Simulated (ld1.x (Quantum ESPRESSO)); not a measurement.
# An ultrasoft potential for germanium, from input to tests, part 2 of 2

Do these settings give a usable potential? It is generated, then checked for transferability, scattering, ghosts and hardness.

ld1.x (Quantum ESPRESSO) 7.5; PBEsol, scalar-relativistic. Step numbers count through all parts.

## Step 3: Testing the new file in other configurations

File Ge.test.in:

```
 &input
   title='Ge', zed=32., rel=1, dft='PBESOL', iswitch=2,
   config='[Ar] 3d10 4s2 4p2'
 /
 &test
   file_pseudo='Ge.UPF', nconf=8,
   configts(1)='3s2 3p6 3d10 4s2 4p2',
   configts(2)='3s2 3p6 3d10 4s2 4p1',
   configts(3)='3s2 3p6 3d10 4s2 4p0',
   configts(4)='3s2 3p6 3d10 4s1 4p0',
   configts(5)='3s1 3p6 3d10 4s2 4p2',
   configts(6)='3s2 3p6 3d10 4s0 4p4',
   configts(7)='3s2 3p5 3d10 4s2 4p2',
   configts(8)='3s2 3p6 3d10 4s0 4p0'
 /
```

On the command line:

```console
$ ld1.x < Ge.test.in > Ge.test.out
```

Ge.test.out, the pseudopotential blocks:

```text
     ---------------------- Testing the pseudopotential ----------------------

     Ge
     scalar relativistic calculation

     atomic number is 32.00   valence charge is 22.00
     dft =PBESOL   lsd =0 sic =0 latt =0  beta=0.20 tr2=1.0E-14
     mesh =1207 r(mesh) = 100.41023 xmin = -7.00 dx = 0.01250

     n l     nl             e AE (Ry)        e PS (Ry)    De AE-PS (Ry)
     1 0     3S   1( 2.00)      -12.35631      -12.63999        0.28369  !
     2 1     3P   1( 6.00)       -8.48363       -8.76415        0.28052  !
     3 2     3D   1(10.00)       -2.15441       -2.43418        0.27977  !
     2 0     4S   1( 2.00)       -0.86312       -0.81040       -0.05272  !
     3 1     4P   1( 2.00)       -0.28641       -0.25271       -0.03370  !

     eps = 9.7E-15  iter = 20

     Etot =   -4194.589934 Ry,   -2097.294967 Ha,  -57070.303424 eV
     Etotps =  -591.440782 Ry,    -295.720391 Ha,   -8046.961774 eV

     Ekin =     283.789702 Ry,     141.894851 Ha,    3861.155600 eV
     Encl =   -1421.226155 Ry,    -710.613078 Ha,  -19336.766929 eV
     Ehrt =     498.830713 Ry,     249.415356 Ha,    6786.937598 eV
     Ecxc =     -53.156039 Ry,     -26.578019 Ha,    -723.224751 eV
     (Ecc =      -2.426624 Ry,      -1.213312 Ha,     -33.015901 eV)
     Epseu=     100.320998 Ry,      50.160499 Ha,    1364.936708 eV

     ---------------------- End of pseudopotential test ----------------------

     ---------------------- Testing the pseudopotential ----------------------

     Ge
     scalar relativistic calculation

     atomic number is 32.00   valence charge is 22.00
     dft =PBESOL   lsd =0 sic =0 latt =0  beta=0.20 tr2=1.0E-14
     mesh =1207 r(mesh) = 100.41023 xmin = -7.00 dx = 0.01250

     n l     nl             e AE (Ry)        e PS (Ry)    De AE-PS (Ry)
     1 0     3S   1( 2.00)      -13.02109      -13.24119        0.22010  !
     2 1     3P   1( 6.00)       -9.14845       -9.36357        0.21511  !
     3 2     3D   1(10.00)       -2.81776       -3.03350        0.21574  !
     2 0     4S   1( 2.00)       -1.46208       -1.34342       -0.11867  !
     3 1     4P   1( 1.00)       -0.82733       -0.72857       -0.09876  !

     eps = 9.4E-15  iter = 24

     Etot =   -4194.042153 Ry,   -2097.021077 Ha,  -57062.850479 eV
     Etotps =  -590.958282 Ry,    -295.479141 Ha,   -8040.397040 eV
     dEtot_ae =       0.547781 Ry
     dEtot_ps =       0.482499 Ry,   Delta E=       0.065282 Ry

     Ekin =     279.655686 Ry,     139.827843 Ha,    3804.909439 eV
     Encl =   -1407.174478 Ry,    -703.587239 Ha,  -19145.584112 eV
     Ehrt =     486.152359 Ry,     243.076180 Ha,    6614.439810 eV
     Ecxc =     -52.749999 Ry,     -26.375000 Ha,    -717.700303 eV
     (Ecc =      -2.426624 Ry,      -1.213312 Ha,     -33.015901 eV)
     Epseu=     103.158150 Ry,      51.579075 Ha,    1403.538126 eV

     ---------------------- End of pseudopotential test ----------------------

     ---------------------- Testing the pseudopotential ----------------------

     Ge
     scalar relativistic calculation

     atomic number is 32.00   valence charge is 22.00
     dft =PBESOL   lsd =0 sic =0 latt =0  beta=0.20 tr2=1.0E-14
     mesh =1207 r(mesh) = 100.41023 xmin = -7.00 dx = 0.01250

     n l     nl             e AE (Ry)        e PS (Ry)    De AE-PS (Ry)
     1 0     3S   1( 2.00)      -13.82530      -13.97500        0.14970  !
     2 1     3P   1( 6.00)       -9.95258      -10.09531        0.14274  !
     3 2     3D   1(10.00)       -3.61817       -3.76426        0.14609  !
     2 0     4S   1( 2.00)       -2.15220       -1.96029       -0.19190  !
     3 1     4P   1( 0.00)       -1.45534       -1.28117       -0.17417  !

     eps = 7.0E-15  iter = 26

     Etot =   -4192.906700 Ry,   -2096.453350 Ha,  -57047.401848 eV
     Etotps =  -589.958229 Ry,    -294.979115 Ha,   -8026.790626 eV
     dEtot_ae =       1.683235 Ry
     dEtot_ps =       1.482552 Ry,   Delta E=       0.200683 Ry

     Ekin =     274.025490 Ry,     137.012745 Ha,    3728.306729 eV
     Encl =   -1390.007512 Ry,    -695.003756 Ha,  -18912.015646 eV
     Ehrt =     471.349576 Ry,     235.674788 Ha,    6413.037688 eV
     Ecxc =     -52.278563 Ry,     -26.139282 Ha,    -711.286085 eV
     (Ecc =      -2.426624 Ry,      -1.213312 Ha,     -33.015901 eV)
     Epseu=     106.952779 Ry,      53.476389 Ha,    1455.166688 eV

     ---------------------- End of pseudopotential test ----------------------

     ---------------------- Testing the pseudopotential ----------------------

     Ge
     scalar relativistic calculation

     atomic number is 32.00   valence charge is 22.00
     dft =PBESOL   lsd =0 sic =0 latt =0  beta=0.20 tr2=1.0E-14
     mesh =1207 r(mesh) = 100.41023 xmin = -7.00 dx = 0.01250

     n l     nl             e AE (Ry)        e PS (Ry)    De AE-PS (Ry)
     1 0     3S   1( 2.00)      -14.85779      -14.92921        0.07142  !
     2 1     3P   1( 6.00)      -10.98409      -11.04902        0.06493  !
     3 2     3D   1(10.00)       -4.63902       -4.71056        0.07154  !
     2 0     4S   1( 1.00)       -2.96839       -2.69900       -0.26939  !
     3 1     4P   1( 0.00)       -2.20180       -1.94546       -0.25633  !

     eps = 2.6E-15  iter = 25

     Etot =   -4190.349829 Ry,   -2095.174914 Ha,  -57012.613850 eV
     Etotps =  -587.630837 Ry,    -293.815418 Ha,   -7995.124838 eV
     dEtot_ae =       4.240105 Ry
     dEtot_ps =       3.809945 Ry,   Delta E=       0.430161 Ry

     Ekin =     272.637074 Ry,     136.318537 Ha,    3709.416360 eV
     Encl =   -1369.195835 Ry,    -684.597917 Ha,  -18628.858350 eV
     Ehrt =     452.956407 Ry,     226.478203 Ha,    6162.785871 eV
     Ecxc =     -51.690239 Ry,     -25.845120 Ha,    -703.281530 eV
     (Ecc =      -2.426624 Ry,      -1.213312 Ha,     -33.015901 eV)
     Epseu=     107.661756 Ry,      53.830878 Ha,    1464.812812 eV

     ---------------------- End of pseudopotential test ----------------------

     ---------------------- Testing the pseudopotential ----------------------

     Ge
     scalar relativistic calculation

     atomic number is 32.00   valence charge is 22.00
     dft =PBESOL   lsd =0 sic =0 latt =0  beta=0.20 tr2=1.0E-14
     mesh =1207 r(mesh) = 100.41023 xmin = -7.00 dx = 0.01250

     n l     nl             e AE (Ry)        e PS (Ry)    De AE-PS (Ry)
     1 0     3S   1( 1.00)      -13.91915      -14.19121        0.27207  !
     2 1     3P   1( 6.00)      -10.02894      -10.29729        0.26835  !
     3 2     3D   1(10.00)       -3.63884       -3.91135        0.27252  !
     2 0     4S   1( 2.00)       -1.67899       -1.55968       -0.11931  !
     3 1     4P   1( 2.00)       -0.97230       -0.87140       -0.10090  !

     eps = 2.4E-15  iter = 27

     Etot =   -4181.476441 Ry,   -2090.738220 Ha,  -56891.885252 eV
     Etotps =  -578.042207 Ry,    -289.021104 Ha,   -7864.664884 eV
     dEtot_ae =      13.113494 Ry
     dEtot_ps =      13.398574 Ry,   Delta E=      -0.285081 Ry

     Ekin =     287.841905 Ry,     143.920953 Ha,    3916.288632 eV
     Encl =   -1383.759970 Ry,    -691.879985 Ha,  -18827.013512 eV
     Ehrt =     469.263749 Ry,     234.631875 Ha,    6384.658566 eV
     Ecxc =     -51.429934 Ry,     -25.714967 Ha,    -699.739893 eV
     (Ecc =      -2.426624 Ry,      -1.213312 Ha,     -33.015901 eV)
     Epseu=     100.042042 Ry,      50.021021 Ha,    1361.141324 eV

     ---------------------- End of pseudopotential test ----------------------

     ---------------------- Testing the pseudopotential ----------------------

     Ge
     scalar relativistic calculation

     atomic number is 32.00   valence charge is 22.00
     dft =PBESOL   lsd =0 sic =0 latt =0  beta=0.20 tr2=1.0E-14
     mesh =1207 r(mesh) = 100.41023 xmin = -7.00 dx = 0.01250

     n l     nl             e AE (Ry)        e PS (Ry)    De AE-PS (Ry)
     1 0     3S   1( 2.00)      -12.61138      -12.83939        0.22800  !
     2 1     3P   1( 6.00)       -8.73785       -8.97536        0.23750  !
     3 2     3D   1(10.00)       -2.40122       -2.63628        0.23506  !
     2 0     4S   1( 0.00)       -0.99638       -0.95512       -0.04126  !
     3 1     4P   1( 4.00)       -0.38282       -0.33929       -0.04352  !

     eps = 8.1E-15  iter = 28

     Etot =   -4193.398370 Ry,   -2096.699185 Ha,  -57054.091362 eV
     Etotps =  -590.271074 Ry,    -295.135537 Ha,   -8031.047096 eV
     dEtot_ae =       1.191565 Ry
     dEtot_ps =       1.169707 Ry,   Delta E=       0.021857 Ry

     Ekin =     303.350919 Ry,     151.675459 Ha,    4127.299510 eV
     Encl =   -1421.711451 Ry,    -710.855726 Ha,  -19343.369715 eV
     Ehrt =     494.659632 Ry,     247.329816 Ha,    6730.187155 eV
     Ecxc =     -53.113416 Ry,     -26.556708 Ha,    -722.644839 eV
     (Ecc =      -2.426624 Ry,      -1.213312 Ha,     -33.015901 eV)
     Epseu=      86.543242 Ry,      43.271621 Ha,    1177.480794 eV

     ---------------------- End of pseudopotential test ----------------------

     ---------------------- Testing the pseudopotential ----------------------

     Ge
     scalar relativistic calculation

     atomic number is 32.00   valence charge is 22.00
     dft =PBESOL   lsd =0 sic =0 latt =0  beta=0.20 tr2=1.0E-14
     mesh =1207 r(mesh) = 100.41023 xmin = -7.00 dx = 0.01250

     n l     nl             e AE (Ry)        e PS (Ry)    De AE-PS (Ry)
     1 0     3S   1( 2.00)      -13.90166      -14.17481        0.27314  !
     2 1     3P   1( 5.00)      -10.01254      -10.28174        0.26920  !
     3 2     3D   1(10.00)       -3.62162       -3.89606        0.27444  !
     2 0     4S   1( 2.00)       -1.67823       -1.55912       -0.11910  !
     3 1     4P   1( 2.00)       -0.97211       -0.87050       -0.10162  !

     eps = 7.4E-15  iter = 28

     Etot =   -4185.366422 Ry,   -2092.683211 Ha,  -56944.811147 eV
     Etotps =  -581.935695 Ry,    -290.967847 Ha,   -7917.638478 eV
     dEtot_ae =       9.223512 Ry
     dEtot_ps =       9.505087 Ry,   Delta E=      -0.281575 Ry

     Ekin =     285.196904 Ry,     142.598452 Ha,    3880.301553 eV
     Encl =   -1384.588939 Ry,    -692.294469 Ha,  -18838.292204 eV
     Ehrt =     469.532949 Ry,     234.766474 Ha,    6388.321209 eV
     Ecxc =     -51.461405 Ry,     -25.730703 Ha,    -700.168088 eV
     (Ecc =      -2.426624 Ry,      -1.213312 Ha,     -33.015901 eV)
     Epseu=      99.384797 Ry,      49.692399 Ha,    1352.199052 eV

     ---------------------- End of pseudopotential test ----------------------

     ---------------------- Testing the pseudopotential ----------------------

     Ge
     scalar relativistic calculation

     atomic number is 32.00   valence charge is 22.00
     dft =PBESOL   lsd =0 sic =0 latt =0  beta=0.20 tr2=1.0E-14
     mesh =1207 r(mesh) = 100.41023 xmin = -7.00 dx = 0.01250

     n l     nl             e AE (Ry)        e PS (Ry)    De AE-PS (Ry)
     1 0     3S   1( 2.00)      -15.96791      -15.96362       -0.00429
     2 1     3P   1( 6.00)      -12.09244      -12.08224       -0.01021  !
     3 2     3D   1(10.00)       -5.73302       -5.73270       -0.00032
     2 0     4S   1( 0.00)       -3.81896       -3.46216       -0.35680  !
     3 1     4P   1( 0.00)       -2.98353       -2.62903       -0.35450  !

     eps = 6.5E-15  iter = 12

     Etot =   -4186.958992 Ry,   -2093.479496 Ha,  -56966.479167 eV
     Etotps =  -584.551785 Ry,    -292.275893 Ha,   -7953.232202 eV
     dEtot_ae =       7.630942 Ry
     dEtot_ps =       6.888996 Ry,   Delta E=       0.741946 Ry

     Ekin =     270.229844 Ry,     135.114922 Ha,    3676.664329 eV
     Encl =   -1346.611020 Ry,    -673.305510 Ha,  -18321.576300 eV
     Ehrt =     433.915845 Ry,     216.957923 Ha,    5903.725830 eV
     Ecxc =     -51.137076 Ry,     -25.568538 Ha,    -695.755359 eV
     (Ecc =      -2.426624 Ry,      -1.213312 Ha,     -33.015901 eV)
     Epseu=     109.050622 Ry,      54.525311 Ha,    1483.709298 eV

     ---------------------- End of pseudopotential test ----------------------
```

Energies count from the reference configuration 3s2 3p6 3d10 4s2 4p2; the error is all-electron less pseudo.

| valence configuration | charge | ΔE all-electron (eV) | error AE − PS (meV) |
| --- | --- | --- | --- |
| 3s2 3p6 3d10 4s2 4p1 | +1 | 7.453 | +888 |
| 3s2 3p6 3d10 4s2 4p0 | +2 | 22.902 | +2730 |
| 3s2 3p6 3d10 4s1 4p0 | +3 | 57.690 | +5853 |
| 3s1 3p6 3d10 4s2 4p2 | +1 | 178.418 | -3879 |
| 3s2 3p6 3d10 4s0 4p4 | 0 | 16.212 | +297 |
| 3s2 3p5 3d10 4s2 4p2 | +1 | 125.492 | -3831 |
| 3s2 3p6 3d10 4s0 4p0 | +4 | 103.824 | +10095 |

## Step 4: Does it scatter like the atom?

Taken from the files of the generation run. The phase is arctan(r·u′/u) with u = r·R, unwrapped, with energies in Ry. A pole is an energy at which the radial function vanishes at the test radius. The pseudo phase is shifted by a multiple of π to meet the all-electron one at the reference energy. Levels narrower than the energy grid can be missing from the poles. Left out: s, p, where the overlap operator is not positive , so their phases aren't trusted. The last column is the largest difference on the grid between −1 and +1 Ry.

| channel | radius (bohr) | reference (Ry) | poles AE | poles PS | window around the reference with phases within 0.05 rad (Ry) | largest difference near zero (rad) |
| --- | --- | --- | --- | --- | --- | --- |
| d | 1.26 | -2.15 | -0.93 | -1.21 | not even at the reference energy | 0.035 |

Phases (rad) along the scan:

```tsv
E (Ry)	d AE	d PS
-14.00	1.353	1.350
-13.04	1.344	1.341
-12.08	1.334	1.331
-11.12	1.323	1.319
-10.16	1.309	1.304
-9.20	1.292	1.286
-8.24	1.272	1.264
-7.28	1.244	1.234
-6.32	1.206	1.191
-5.36	1.146	1.119
-4.40	1.032	0.971
-3.44	0.711	0.471
-2.48	-0.621	-1.009
-1.52	-1.424	-1.507
-0.56	-1.628	-1.663
0.40	-1.728	-1.751
1.36	-1.798	-1.819
2.32	-1.862	-1.884
3.28	-1.931	-1.958
4.24	-2.016	-2.053
```

## Step 5: Plane-wave convergence, by spherical Bessel functions

This step uses the generator's waves and projectors in a separate script. Basis: spherical Bessel functions vanishing at 20 bohr, q² up to the cutoff; potential fixed at the reference.

Even at 400 Ry an occupied level stays 221 mRy from its reference, so no cutoffs are read; the levels have long settled, so the basis size isn't the cause: the level found isn't the valence state, or the test fails for this file. The overlap operator is not positive in s, p (lowest eigenvalue -0.331), so the test is not defined there. The ghost test is not conclusive.

## Step 6: Outcome

What follows sums up all 2 parts.

```
                                                quantity                                 value
                                                 cutoffs                        not determined
                                            bound ghosts                        not determined
                       largest miss of a reference level                         3860 meV (3s)
                            largest test error (AE − PS)  +10095 meV, for 3s2 3p6 3d10 4s0 4p0
largest phase difference near zero energy, channels read                             0.035 rad
         lowest eigenvalue of the overlap (Bessel basis)                            -0.331 (p)
```

The overlap operator is not positive definite in s, p, so a plane-wave run would break down once the basis is large enough. Already in the reference configuration the 3s level is off by 3860 meV. The worst unpolarised test, 3s2 3p6 3d10 4s0 4p0, is off by 10095 meV on 103.8 eV; by total energies transferability rates as poor. That test lies far up in energy; among those under 40 eV, nearer to bonding, the largest error is 2730 meV. Even at 400 Ry an occupied level stays 221 mRy from its reference, so no cutoffs are read; the levels have long settled, so the basis size isn't the cause: the level found isn't the valence state, or the test fails for this file. Ghosts could not be judged. 

Cost: the calculation behind this took 3.1 s of wall time on one thread of Intel Xeon 6975P-C. The machine was shared with other jobs, which can slow a run.
